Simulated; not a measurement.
# CsCdF3: the cost of one run

Computed with an electronic-structure code (DFT PBEsol, scalar-relativistic, plane waves, PAW, unless a step's input says otherwise).

2 further runs of the same task are left out: 1 that didn't finish, 1 set aside as unsound or not needed.

## 1. The starting structure

It takes space group Pm-3m (No. 221, cubic). The conventional cell has a = 4.570 Å, b = 4.570 Å, c = 4.570 Å, α = 90.00°, β = 90.00°, γ = 90.00°. Around Cs (site symmetry m-3m) lie 12 F at 3.23 Å. Hg (site symmetry m-3m) is surrounded by 6 F at 2.29 Å. Around F (site symmetry 4/mmm) lie 2 Hg at 2.29 Å and 4 Cs at 3.23 Å.

As a file:

```cif
data_structure
_symmetry_space_group_name_H-M 'Pm-3m'
_symmetry_Int_Tables_number 221
_cell_length_a 4.5700
_cell_length_b 4.5700
_cell_length_c 4.5700
_cell_angle_alpha 90.000
_cell_angle_beta 90.000
_cell_angle_gamma 90.000
_cell_volume 95.44
loop_
_atom_site_label
_atom_site_type_symbol
_atom_site_symmetry_multiplicity
_atom_site_Wyckoff_symbol
_atom_site_fract_x
_atom_site_fract_y
_atom_site_fract_z
_atom_site_occupancy
Cs1 Cs 1 a 0.00000 0.00000 0.00000 1
Hg1 Hg 1 b 0.50000 0.50000 0.50000 1
F1 F 3 c 0.00000 0.50000 0.50000 1
```

The structure comes from the Crystallography Open Database.

## 2. One element swapped, cell strained: Hg → Cd, first probe

Against the listed cell: Cd takes all sites of Hg, and lengths are scaled by 1.013 as a first guess of the size; strain xx, yy, zz, yz, xz, xy = +3.1, +3.1, +3.1, +0.0, +0.0, +0.0 %.

Input file input.yaml:

```yaml
crystal:
  lattice:
    - [4.7748458638, 0.0, 0.0]
    - [0.0, 4.7748458638, 0.0]
    - [0.0, 0.0, 4.7748458638]
  atoms:
    - { symbol: Cs, position: [0.0, 0.0, 0.0] }
    - { symbol: Cd, position: [0.5, 0.5, 0.5] }
    - { symbol: F, position: [0.0, 0.5, 0.5] }
    - { symbol: F, position: [0.5, 0.0, 0.5] }
    - { symbol: F, position: [0.5, 0.5, 0.0] }
basis:
  ecutwfc: 420
kpoints:
  mp_grid: { grid: [4, 4, 4] }
hamiltonian:
  xc: pbesol
scf:
  occupations: { method: gaussian, width: 0.1 }
output:
  forces: true
  stress: true
  eigenvalues: true
```

Launch:

```console
$ dft run input.yaml --threads 1 --pin off --max-ram 1331MiB --backend cpu --events-out ev --progress --plain --runs-dir out
```

What time and memory should one allow on 1 thread of an x86-64 CPU, shared host?

About 1.1 s, with a peak of 0.38 GiB.
